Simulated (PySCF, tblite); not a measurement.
# C₄H₃BF₂S: Lewis adducts, part 2 of 3

tblite 0.8.0 and PySCF 2.14.0. Atoms count from 0. The steps go on from the part before.

## 12. Optimising the geometry with GFN2-xTB

This step treats C4H3BF3S−, `F[B-](F)(F)c1ccsc1`.

Job settings and geometry (Å):

```
{"job": {"kind": "relax", "xc": "GFN2-xTB", "basis": "xTB"}, "charge": -1, "multiplicity": 1}
F      2.833800     0.666500    -0.012500
B      1.879800    -0.267100    -0.029800
F      2.343700    -1.535100    -0.008400
C      0.388100     0.074700    -0.021900
C     -0.683200    -0.896900     0.002800
C     -1.926200    -0.310000    -0.016700
S     -1.797400     1.416300    -0.008900
C     -0.080300     1.363500     0.009700
H     -0.517100    -1.979900    -0.015000
H     -2.901100    -0.792900    -0.008200
H      0.483000     2.272100     0.004400
F      1.942000    -0.436500     1.464400
```

The log of the run:

```text
step      E/eV     max force
  0    -790.99105    5.763
  1    -792.08129    4.098
  2    -792.81394    1.446
  3    -792.92989    0.988
  4    -792.98326    0.797
  5    -793.03526    0.433
  6    -793.04582    0.370
  7    -793.05798    0.253
  8    -793.06315    0.206
  9    -793.07060    0.306
 10    -793.07868    0.331
 11    -793.08650    0.245
 12    -793.09161    0.227
 13    -793.09488    0.174
 14    -793.09720    0.121
 15    -793.09913    0.125
 16    -793.10091    0.168
 17    -793.10315    0.191
 18    -793.10648    0.195
 19    -793.11070    0.192
 20    -793.11447    0.168
 21    -793.11740    0.140
 22    -793.11995    0.154
 23    -793.12208    0.152
 24    -793.12371    0.102
 25    -793.12469    0.084
 26    -793.12528    0.071
 27    -793.12574    0.077
 28    -793.12609    0.052
 29    -793.12631    0.046
 30    -793.12644    0.028
 31    -793.12651    0.028
 32    -793.12656    0.021
 33    -793.12661    0.023
 34    -793.12665    0.019
 35    -793.12667    0.011
 36    -793.12668    0.007
```

Along the way: (not every step is listed)

| step | energy from step 0 (eV) | largest force (eV/Å) |
| --- | --- | --- |
| 0 | 0.0000 | 5.7626 |
| 1 | -1.0902 | 4.0979 |
| 2 | -1.8229 | 1.4462 |
| 3 | -1.9388 | 0.9875 |
| 4 | -1.9922 | 0.7975 |
| 5 | -2.0442 | 0.4327 |
| 6 | -2.0548 | 0.3697 |
| 7 | -2.0669 | 0.2535 |
| 8 | -2.0721 | 0.2064 |
| 10 | -2.0876 | 0.3309 |
| 12 | -2.1006 | 0.2272 |
| 14 | -2.1062 | 0.1210 |
| 16 | -2.1099 | 0.1678 |
| 18 | -2.1154 | 0.1951 |
| 20 | -2.1234 | 0.1676 |
| 22 | -2.1289 | 0.1540 |
| 24 | -2.1327 | 0.1016 |
| 26 | -2.1342 | 0.0715 |
| 28 | -2.1350 | 0.0521 |
| 30 | -2.1354 | 0.0277 |
| 31 | -2.1355 | 0.0284 |
| 32 | -2.1355 | 0.0215 |
| 33 | -2.1356 | 0.0228 |
| 34 | -2.1356 | 0.0193 |
| 35 | -2.1356 | 0.0112 |
| 36 | -2.1356 | 0.0070 |

Close pairs (by a distance rule), those that changed most:

| bond | before (Å) | after (Å) | change (Å) |
| --- | --- | --- | --- |
| B1–C3 | 1.530 | 1.636 | +0.106 |
| B1–F11 | 1.505 | 1.407 | -0.098 |
| F0–B1 | 1.335 | 1.404 | +0.069 |
| B1–F2 | 1.350 | 1.404 | +0.054 |
| S6–C7 | 1.718 | 1.741 | +0.023 |
| C3–C4 | 1.446 | 1.425 | -0.022 |
| C4–C5 | 1.375 | 1.353 | -0.021 |
| C3–C7 | 1.372 | 1.350 | -0.021 |

The next job starts from the end point, and lists it.

## 13. Vibrational analysis with GFN2-xTB

Job settings and geometry (Å):

```
{"job": {"kind": "ir", "xc": "GFN2-xTB", "basis": "xTB"}, "charge": -1, "multiplicity": 1}
F      2.778400     0.679045    -0.212173
B      1.936439    -0.314033     0.312025
F      2.234167    -1.525181    -0.332451
C      0.359695     0.076670     0.116425
C     -0.704962    -0.867893     0.052149
C     -1.928893    -0.308306    -0.091430
S     -1.843408     1.414683    -0.153356
C     -0.112278     1.338149     0.019112
H     -0.539997    -1.930210     0.108225
H     -2.888984    -0.784644    -0.167484
H      0.436067     2.259022     0.030651
F      2.238817    -0.462400     1.678324
```

The log of the run:

```text
mode    cm-1     km/mol
  1      10.6      0.31
  2      98.1      1.24
  3     115.7      0.66
  4     273.5     12.58
  5     289.2      1.67
  6     301.2      2.97
  7     388.1      2.86
  8     418.4      2.16
  9     428.1      3.82
 10     553.2     33.61
 11     600.9      1.23
 12     612.0      0.09
 13     730.7      3.29
 14     749.1     11.09
 15     764.7     84.38
 16     815.4     39.27
 17     844.2      1.98
 18     852.0     91.31
 19     918.3    366.69
 20     935.0    303.84
 21     955.7    349.67
 22    1078.8      0.51
 23    1103.4     25.29
 24    1163.0     29.66
 25    1332.1     40.61
 26    1447.0     67.38
 27    1543.2     37.36
 28    3109.3     23.23
 29    3123.0     63.84
 30    3158.5     19.37
ZPE 171.740  H(298)-E 196.856  G(298)-E 81.663 kJ/mol  S 386.36 J/(mol K)
```

Which atoms move in the most intense modes:

| cm⁻¹ | km/mol | atoms |
| --- | --- | --- |
| 765 | 84.4 | C7 25 %, S6 19 %, C3 12 %, C4 12 % |
| 852 | 91.3 | C5 30 %, S6 12 %, C7 12 %, B1 11 % |
| 918 | 366.7 | B1 77 %, F11 14 % |
| 935 | 303.8 | B1 77 %, F0 13 % |
| 956 | 349.7 | B1 51 %, C4 15 % |
| 1332 | 40.6 | C3 39 %, C4 28 %, C5 12 % |
| 1447 | 67.4 | C4 29 %, C3 25 %, C5 24 %, C7 19 % |
| 3123 | 63.8 | H9 56 %, H8 35 % |

## 14. Relaxing the molecule at PBE0-D3(BJ)/ma-def2-SVP

This step treats C4H3BF3S−, `F[B-](F)(F)c1ccsc1`.

The job, as its differences from that of step 13:

```diff
@@ -1,2 +1,2 @@
-{"job": {"kind": "ir", "xc": "GFN2-xTB", "basis": "xTB"}, "charge": -1, "multiplicity": 1}
+{"job": {"xc": "PBE0", "basis": "ma-def2-SVP", "d3": "d3bj", "grid": 1, "kind": "geom"}, "charge": -1, "multiplicity": 1}
 F      2.778400     0.679045    -0.212173
```

The log of the run:

```text
step   0  E = -875.95940082  max force = 0.018153
step   1  E = -875.96152083  max force = 0.002696
step   2  E = -875.96161888  max force = 0.000433
step   3  E = -875.96167682  max force = 0.001232
step   4  E = -875.96174222  max force = 0.002593
step   5  E = -875.96180377  max force = 0.001473
step   6  E = -875.96182969  max force = 0.000705
step   7  E = -875.96182879  max force = 0.000897
step   8  E = -875.96183640  max force = 0.000712
step   9  E = -875.96184279  max force = 0.000328
optimisation converged
```

Run time: 2.2 min. Hardware: 1 thread of Arm Neoverse V1, shared host; peak memory 0.78 GiB.

Relaxation path:

| step | energy from step 0 (eV) | largest force component (eV/Å) |
| --- | --- | --- |
| 0 | 0.0000 | 0.9335 |
| 1 | -0.0577 | 0.1386 |
| 2 | -0.0604 | 0.0223 |
| 3 | -0.0619 | 0.0634 |
| 4 | -0.0637 | 0.1333 |
| 5 | -0.0654 | 0.0757 |
| 6 | -0.0661 | 0.0363 |
| 7 | -0.0661 | 0.0461 |
| 8 | -0.0663 | 0.0366 |
| 9 | -0.0664 | 0.0169 |

Close pairs (by a distance rule), those that changed most:

| bond | before (Å) | after (Å) | change (Å) |
| --- | --- | --- | --- |
| C3–C7 | 1.350 | 1.370 | +0.020 |
| C7–H10 | 1.072 | 1.091 | +0.019 |
| C4–C5 | 1.353 | 1.370 | +0.017 |
| C4–H8 | 1.077 | 1.093 | +0.016 |
| C5–H9 | 1.074 | 1.090 | +0.016 |
| B1–F2 | 1.404 | 1.420 | +0.016 |
| F0–B1 | 1.404 | 1.417 | +0.013 |
| B1–F11 | 1.407 | 1.419 | +0.012 |

The final coordinates are the input of the step that follows.

| at the end point | value |
| --- | --- |
| point group (found at 0.08 Å tolerance) | C1 |
| rotational constants (GHz, main isotopes) | 2.954, 0.820, 0.736 |

## 15. Single point (C4H3BF3S−): wB97X-D3(BJ)/ma-def2-SVP

Geometry: PBE0-D3(BJ)/ma-def2-SVP.

Job settings and geometry (Å):

```
{"job": {"kind": "sp", "xc": "wB97X", "basis": "ma-def2-SVP", "d3": "d3bj", "grid": 2}, "charge": -1, "multiplicity": 1}
F      2.692539     1.001519     0.250712
B      1.927339    -0.158099     0.526840
F      2.452871    -1.250905    -0.211646
C      0.366560     0.087923     0.121811
C     -0.666920    -0.905786     0.182825
C     -1.905274    -0.466405    -0.205806
S     -1.851397     1.195284    -0.666618
C     -0.152716     1.274412    -0.326252
H     -0.478213    -1.931041     0.510903
H     -2.841871    -1.023117    -0.249567
H      0.386041     2.210085    -0.479788
F      2.035393    -0.463139     1.908871
```

The log of the run:

```text
coarse grid: 12176 points
cycle   1  E = -876.4652124152  dE =  1.370e+00  |g| = 8.269e-01  |ddm| = 7.916e+00
cycle   2  E = -876.4989576809  dE = -3.375e-02  |g| = 8.449e-01  |ddm| = 5.376e+00
cycle   3  E = -876.6084826199  dE = -1.095e-01  |g| = 4.063e-02  |ddm| = 1.088e+00
cycle   4  E = -876.6092687933  dE = -7.862e-04  |g| = 1.767e-02  |ddm| = 5.144e-01
cycle   5  E = -876.6093668696  dE = -9.808e-05  |g| = 7.471e-03  |ddm| = 1.617e-01
cycle   6  E = -876.6093842152  dE = -1.735e-05  |g| = 1.980e-03  |ddm| = 5.441e-02
cycle   7  E = -876.6093865879  dE = -2.373e-06  |g| = 1.047e-03  |ddm| = 2.328e-02
final grid: 118720 points
cycle   8  E = -876.7103396940  dE = -3.869e-05  |g| = 8.174e-03  |ddm| = 7.772e-02
cycle   9  E = -876.7103409049  dE = -1.211e-06  |g| = 8.094e-03  |ddm| = 1.892e-02
cycle  10  E = -876.7103507143  dE = -9.809e-06  |g| = 3.325e-04  |ddm| = 9.237e-03
cycle  11  E = -876.7103507533  dE = -3.905e-08  |g| = 2.152e-04  |ddm| = 1.850e-03
cycle  12  E = -876.7103507671  dE = -1.378e-08  |g| = 5.709e-05  |ddm| = 7.551e-04
cycle  13  E = -876.7103507684  dE = -1.274e-09  |g| = 1.863e-05  |ddm| = 2.478e-04
converged SCF energy = -876.7103507684
```

Wall time 10 s (1 thread of Arm Neoverse V1, shared host); peak memory 0.93 GiB.

## 16. Single point (C₄H₃BF₃S−): wB97X-D3(BJ)/ma-def2-SVP in dichloromethane

Geometry: PBE0-D3(BJ)/ma-def2-SVP.

The job, as its differences from that of step 15:

```diff
@@ -1,2 +1,2 @@
-{"job": {"kind": "sp", "xc": "wB97X", "basis": "ma-def2-SVP", "d3": "d3bj", "grid": 2}, "charge": -1, "multiplicity": 1}
+{"job": {"kind": "sp", "xc": "wB97X", "basis": "ma-def2-SVP", "d3": "d3bj", "grid": 2, "solvent": "dichloromethane"}, "charge": -1, "multiplicity": 1}
 F      2.692539     1.001519     0.250712
```

The log of the run:

```text
final grid: 118720 points
cycle   1  E = -876.7892549927  dE = -1.979e-03  |g| = 3.443e-02  |ddm| = 9.660e-01
cycle   2  E = -876.7894580012  dE = -2.030e-04  |g| = 2.653e-02  |ddm| = 2.791e-01
cycle   3  E = -876.7896588914  dE = -2.009e-04  |g| = 5.045e-03  |ddm| = 7.393e-02
cycle   4  E = -876.7896715756  dE = -1.268e-05  |g| = 1.887e-03  |ddm| = 5.183e-02
cycle   5  E = -876.7896729216  dE = -1.346e-06  |g| = 4.941e-04  |ddm| = 1.206e-02
cycle   6  E = -876.7896730170  dE = -9.543e-08  |g| = 1.502e-04  |ddm| = 2.833e-03
cycle   7  E = -876.7896730308  dE = -1.378e-08  |g| = 6.075e-05  |ddm| = 1.712e-03
cycle   8  E = -876.7896730328  dE = -2.000e-09  |g| = 2.358e-05  |ddm| = 4.778e-04
converged SCF energy = -876.7896730328
```

Run time: 9.9 s. Hardware: 1 thread of Arm Neoverse V1, shared host; peak memory 1.1 GiB.

## 17. Relaxing the molecule with GFN2-xTB

This step treats C6H9BF2S2, `CSC.FB(F)c1ccsc1`.

Job settings and geometry (Å):

```
{"job": {"kind": "relax", "xc": "GFN2-xTB", "basis": "xTB"}, "charge": 0, "multiplicity": 1}
F      2.833800     0.666500    -0.012500
B      1.879800    -0.267100    -0.029800
F      2.343700    -1.535100    -0.008400
C      0.388100     0.074700    -0.021900
C     -0.683200    -0.896900     0.002800
C     -1.926200    -0.310000    -0.016700
S     -1.797400     1.416300    -0.008900
C     -0.080300     1.363500     0.009700
H     -0.517100    -1.979900    -0.015000
H     -2.901100    -0.792900    -0.008200
H      0.483000     2.272100     0.004400
S      1.962400    -0.488900     1.965200
C      3.385100    -0.561900     3.084300
C      0.646900    -0.643700     3.162900
H      4.286100    -0.450900     2.441600
H      3.434500    -1.526200     3.618100
H      3.390400     0.265100     3.801100
H      0.647800     0.175500     3.892400
H     -0.308900    -0.599700     2.623200
H      0.703100    -1.598700     3.716400
```

The log of the run:

```text
step      E/eV     max force
  0    -942.23345    4.772
  1    -942.73370    2.207
  2    -943.08175    1.244
  3    -943.21132    0.878
  4    -943.36264    0.848
  5    -943.45025    0.834
  6    -943.53656    0.854
  7    -943.62811    0.753
  8    -943.71052    0.887
  9    -943.76900    0.688
 10    -943.80141    0.388
 11    -943.82319    0.395
 12    -943.84490    0.310
 13    -943.85910    0.312
 14    -943.86873    0.198
 15    -943.87861    0.213
 16    -943.89078    0.218
 17    -943.90337    0.279
 18    -943.91583    0.302
 19    -943.92887    0.312
 20    -943.94435    0.368
 21    -943.96228    0.378
 22    -943.97908    0.339
 23    -943.99229    0.320
 24    -944.00266    0.211
 25    -944.01017    0.162
 26    -944.01536    0.129
 27    -944.01853    0.116
 28    -944.02060    0.088
 29    -944.02230    0.070
 30    -944.02354    0.063
 31    -944.02426    0.051
 32    -944.02473    0.046
 33    -944.02521    0.046
 34    -944.02568    0.042
 35    -944.02607    0.047
 36    -944.02644    0.044
 37    -944.02693    0.057
 38    -944.02769    0.069
 39    -944.02876    0.084
 40    -944.03008    0.116
 41    -944.03154    0.112
 42    -944.03305    0.070
 43    -944.03432    0.086
 44    -944.03529    0.065
 45    -944.03617    0.070
 46    -944.03714    0.073
 47    -944.03835    0.086
 48    -944.03959    0.095
 49    -944.04043    0.083
 50    -944.04067    0.065
 51    -944.04130    0.046
 52    -944.04161    0.049
 53    -944.04217    0.051
 54    -944.04263    0.050
 55    -944.04351    0.061
 56    -944.04431    0.072
 57    -944.04539    0.083
 58    -944.04690    0.079
 59    -944.04856    0.105
 60    -944.05029    0.124
 61    -944.05252    0.136
 62    -944.05375    0.205
 63    -944.05655    0.185
 64    -944.05960    0.126
 65    -944.06339    0.117
 66    -944.06592    0.132
 67    -944.06875    0.162
 68    -944.07157    0.153
 69    -944.07357    0.127
 70    -944.07584    0.097
 71    -944.07786    0.091
 72    -944.07997    0.097
 73    -944.08252    0.129
 74    -944.08579    0.193
 75    -944.09111    0.192
 76    -944.09832    0.272
 77    -944.09154    0.473
 78    -944.11545    0.261
 79    -944.12330    0.205
 80    -944.13604    0.227
 81    -944.14722    0.325
 82    -944.15057    0.288
 83    -944.15797    0.196
 84    -944.16078    0.146
 85    -944.16308    0.131
 86    -944.16712    0.132
 87    -944.16964    0.173
 88    -944.17322    0.116
 89    -944.17773    0.112
 90    -944.17957    0.121
 91    -944.18142    0.097
 92    -944.18399    0.120
 93    -944.18752    0.123
 94    -944.19126    0.133
 95    -944.19430    0.099
 96    -944.19636    0.086
 97    -944.19803    0.090
 98    -944.19975    0.092
 99    -944.20142    0.094
100    -944.20325    0.102
101    -944.20571    0.108
102    -944.20943    0.164
103    -944.21443    0.199
104    -944.21967    0.184
105    -944.22375    0.142
106    -944.22631    0.113
107    -944.22813    0.118
108    -944.22972    0.085
109    -944.23102    0.072
110    -944.23173    0.061
111    -944.23221    0.045
112    -944.23258    0.052
113    -944.23288    0.048
114    -944.23317    0.038
115    -944.23358    0.053
116    -944.23413    0.078
117    -944.23469    0.077
118    -944.23541    0.069
119    -944.23624    0.074
120    -944.23725    0.065
121    -944.23841    0.076
122    -944.23966    0.082
123    -944.24068    0.055
124    -944.24141    0.049
125    -944.24193    0.055
126    -944.24237    0.045
127    -944.24279    0.038
128    -944.24311    0.030
129    -944.24330    0.030
130    -944.24345    0.029
131    -944.24360    0.025
132    -944.24378    0.026
133    -944.24399    0.037
134    -944.24425    0.041
135    -944.24454    0.039
136    -944.24483    0.038
137    -944.24512    0.046
138    -944.24546    0.046
139    -944.24594    0.060
140    -944.24653    0.062
141    -944.24706    0.042
142    -944.24741    0.038
143    -944.24764    0.037
144    -944.24783    0.033
145    -944.24800    0.034
146    -944.24812    0.022
147    -944.24820    0.027
148    -944.24827    0.020
149    -944.24835    0.019
150    -944.24845    0.023
151    -944.24851    0.026
152    -944.24862    0.030
153    -944.24875    0.027
154    -944.24897    0.036
155    -944.24932    0.049
156    -944.24983    0.054
157    -944.25042    0.055
158    -944.25108    0.070
159    -944.25187    0.073
160    -944.25300    0.080
161    -944.25429    0.105
162    -944.25555    0.077
163    -944.25642    0.064
164    -944.25712    0.058
165    -944.25765    0.064
166    -944.25826    0.060
167    -944.25863    0.032
168    -944.25880    0.026
169    -944.25888    0.017
170    -944.25893    0.017
171    -944.25897    0.017
172    -944.25902    0.016
173    -944.25906    0.013
174    -944.25909    0.014
175    -944.25913    0.019
176    -944.25919    0.024
177    -944.25929    0.024
178    -944.25944    0.027
179    -944.25960    0.029
180    -944.25979    0.039
181    -944.26000    0.041
182    -944.26022    0.040
183    -944.26042    0.030
184    -944.26057    0.023
185    -944.26067    0.028
186    -944.26074    0.022
187    -944.26079    0.017
188    -944.26082    0.013
189    -944.26085    0.013
190    -944.26088    0.011
191    -944.26090    0.012
192    -944.26093    0.017
193    -944.26096    0.019
194    -944.26098    0.015
195    -944.26102    0.017
196    -944.26106    0.021
197    -944.26112    0.022
198    -944.26119    0.025
199    -944.26128    0.023
200    -944.26137    0.023
201    -944.26147    0.023
202    -944.26157    0.033
203    -944.26164    0.026
204    -944.26169    0.009
```

The steps of the relaxation: (not every step is listed)

| step | energy from step 0 (eV) | largest force (eV/Å) |
| --- | --- | --- |
| 0 | 0.0000 | 4.7721 |
| 1 | -0.5003 | 2.2073 |
| 2 | -0.8483 | 1.2439 |
| 3 | -0.9779 | 0.8781 |
| 4 | -1.1292 | 0.8485 |
| 5 | -1.2168 | 0.8336 |
| 6 | -1.3031 | 0.8543 |
| 7 | -1.3947 | 0.7526 |
| 8 | -1.4771 | 0.8868 |
| 27 | -1.7851 | 0.1157 |
| 46 | -1.8037 | 0.0725 |
| 65 | -1.8299 | 0.1174 |
| 84 | -1.9273 | 0.1465 |
| 103 | -1.9810 | 0.1991 |
| 122 | -2.0062 | 0.0825 |
| 141 | -2.0136 | 0.0424 |
| 160 | -2.0196 | 0.0796 |
| 179 | -2.0262 | 0.0287 |
| 198 | -2.0277 | 0.0250 |
| 199 | -2.0278 | 0.0231 |
| 200 | -2.0279 | 0.0233 |
| 201 | -2.0280 | 0.0230 |
| 202 | -2.0281 | 0.0331 |
| 203 | -2.0282 | 0.0260 |
| 204 | -2.0282 | 0.0088 |

Close pairs (by a distance rule), those that changed most:

| bond | before (Å) | after (Å) | change (Å) |
| --- | --- | --- | --- |
| B1–S11 | 2.009 | 2.334 | +0.325 |
| B1–C3 | 1.530 | 1.565 | +0.035 |
| S11–C13 | 1.786 | 1.817 | +0.031 |
| C12–H14 | 1.112 | 1.085 | -0.027 |
| C4–C5 | 1.375 | 1.354 | -0.021 |
| C3–C4 | 1.446 | 1.426 | -0.021 |
| C4–H8 | 1.096 | 1.075 | -0.020 |
| C13–H19 | 1.105 | 1.086 | -0.020 |

The next job starts from the end point, and lists it.

## 18. Infrared spectrum with GFN2-xTB

Job settings and geometry (Å):

```
{"job": {"kind": "ir", "xc": "GFN2-xTB", "basis": "xTB"}, "charge": 0, "multiplicity": 1}
F      2.810985     0.299965    -0.009126
B      1.733170    -0.360286     0.448291
F      1.993424    -1.662265     0.695448
C      0.288931     0.077973     0.033035
C     -0.876049    -0.736060     0.149246
C     -2.005520    -0.119331    -0.270954
S     -1.696536     1.481335    -0.821579
C     -0.025980     1.303606    -0.479862
H     -0.848876    -1.744952     0.520605
H     -3.006817    -0.501604    -0.296357
H      0.642939     2.117547    -0.676120
S      1.803218     0.380566     2.659959
C      3.455527    -0.281888     3.015505
C      0.795657    -0.938144     3.399691
H      4.167815     0.385874     2.541778
H      3.542626    -1.277306     2.590934
H      3.609650    -0.299404     4.090053
H      0.998718    -0.982604     4.465072
H     -0.243742    -0.678909     3.227199
H      1.031264    -1.882110     2.918121
```

The log of the run:

```text
mode    cm-1     km/mol
  1      30.3      1.45
  2      46.1      1.04
  3      57.1      0.85
  4     113.1      0.40
  5     120.4      0.81
  6     133.6     16.00
  7     161.2      4.25
  8     171.2      7.69
  9     188.9     24.80
 10     206.6     34.75
 11     207.4      2.78
 12     268.5      0.48
 13     299.5     12.73
 14     391.6      1.78
 15     405.0     38.31
 16     451.8    206.62
 17     534.6     61.24
 18     606.2     85.56
 19     623.7     33.78
 20     715.3      0.91
 21     743.1     14.20
 22     752.9      0.11
 23     763.3      6.75
 24     809.0     12.66
 25     844.4      1.13
 26     858.6     51.28
 27     879.2      9.00
 28     896.4      1.86
 29     935.3      0.28
 30     969.1      5.48
 31    1008.7     17.11
 32    1058.0     91.74
 33    1082.5      1.45
 34    1138.9    243.83
 35    1152.7     38.71
 36    1205.8    158.41
 37    1314.1      0.52
 38    1321.1      0.26
 39    1354.7     62.04
 40    1431.6     13.17
 41    1437.0      1.84
 42    1440.7    118.96
 43    1442.1     13.85
 44    1445.0     18.60
 45    1534.3     45.63
 46    3035.9      3.22
 47    3037.6      2.15
 48    3046.5      4.15
 49    3047.3      1.01
 50    3064.3      0.49
 51    3066.9      4.21
 52    3128.2     13.92
 53    3159.8     10.91
 54    3167.3      2.74
ZPE 366.682  H(298)-E 404.970  G(298)-E 262.566 kJ/mol  S 477.62 J/(mol K)
```

The strongest bands and the atoms that carry them (share of the mass-weighted mode):

| cm⁻¹ | km/mol | atoms |
| --- | --- | --- |
| 452 | 206.6 | B1 45 %, C4 15 %, C5 12 %, F2 11 % |
| 535 | 61.2 | F0 26 %, F2 24 %, B1 20 %, S6 16 % |
| 606 | 85.6 | C3 52 %, C4 11 % |
| 1058 | 91.7 | H10 24 %, H9 24 %, B1 19 %, C4 10 % |
| 1139 | 243.8 | B1 72 %, F0 13 %, F2 12 % |
| 1206 | 158.4 | B1 33 %, H8 21 %, H9 15 % |
| 1355 | 62.0 | C3 47 %, C4 25 % |
| 1441 | 119.0 | C3 25 %, C7 18 %, C5 16 %, C4 15 % |

[end of part 2 of 3]
